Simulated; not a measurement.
# C2HFMgN2: the cost of one run

Method: RKS PBE0-D4/def2-SVP; program: unnamed code.

### Step 1. The starting structure

SMILES `FC1N=C=N1`, 6 atoms, charge 0, spin multiplicity 1.

Atoms are counted from 1 here; the program's logs count them from 0.

Bond lengths: F1–C2 1.337 Å, C2–N3 1.455 Å, C2–N5 1.455 Å, C2–H6 1.105 Å, N3–C4 1.395 Å, C4–N5 1.395 Å. Angles: F1–C2–N3 117.8°, F1–C2–N5 117.8°, F1–C2–H6 111.1°, N3–C2–N5 70.7°, N3–C2–H6 117.1°, N5–C2–H6 117.1°, C2–N3–C4 95.2°, N3–C4–N5 74.2°, C2–N5–C4 95.2°.

Geometry (Å):

| atom | x (Å) | y (Å) | z (Å) |
| --- | --- | --- | --- |
| F1 | -1.5911 | 0.4212 | -0.5557 |
| C2 | -0.4114 | 0.2778 | 0.0568 |
| N3 | 0.1084 | -1.0709 | 0.2223 |
| C4 | 1.4507 | -0.7013 | 0.1302 |
| N5 | 0.7705 | 0.1133 | -0.7755 |
| H6 | -0.3272 | 0.9598 | 0.9219 |

This geometry comes from a loose relaxation at PBE in a small basis, which is not shown.

### Step 4. Setting up the map

The probe is moved over the plane through the molecule's long axis and the normal of its main plane (x and y are the axes of that plane, centred on the molecule).

The axes are (1) x of the probe's Mg atom: 11 values from −5.25 Å; (2) z of the probe's Mg atom: 9 values from −4.20 Å.

Nothing else is relaxed (molecule and probe rigid). Energies count from molecule and probe far apart, each relaxed in its own basis (no counterpoise correction). Points are written as (first, second).

The probe Mg2+ moves over a plane: the plane through the molecule's long axis and the normal of its main plane. The molecule is turned into the frame of its main axes, as the inputs below show.

(The set-up runs are not shown.)

### Step 5. Grid point (−3.15 Å, 4.20 Å)

Contents of input.yaml:

```yaml
crystal:
  periodic: [false, false, false]
  atoms:
    - { symbol: F, position_ang: [1.776709, 2.7e-05, 0.129747] }
    - { symbol: C, position_ang: [0.572111, -7.0e-06, -0.412131] }
    - { symbol: "N", position_ang: [-0.430246, -0.82372, 0.201108] }
    - { symbol: C, position_ang: [-1.488252, -1.0e-05, -0.119824] }
    - { symbol: "N", position_ang: [-0.430322, 0.823711, 0.201101] }
    - { symbol: H, position_ang: [0.629887, 3.7e-05, -1.506382] }
    - { symbol: Mg, position_ang: [-3.15, 0.0, 4.2] }
total_charge: 2
basis:
  gaussian: { orbitals: def2-SVP }
hamiltonian:
  xc: pbe0
  dispersion: d4
output:
  forces: true
```

On the command line:

```sh
> dft run input.yaml --threads 1 --pin off --max-ram 2560MiB --backend cpu --events-out ev --progress --plain --runs-dir out
```

What time and memory should one allow on 1 thread of Arm Neoverse V2, shared host?

About 13 s, with a peak of 0.18 GiB.
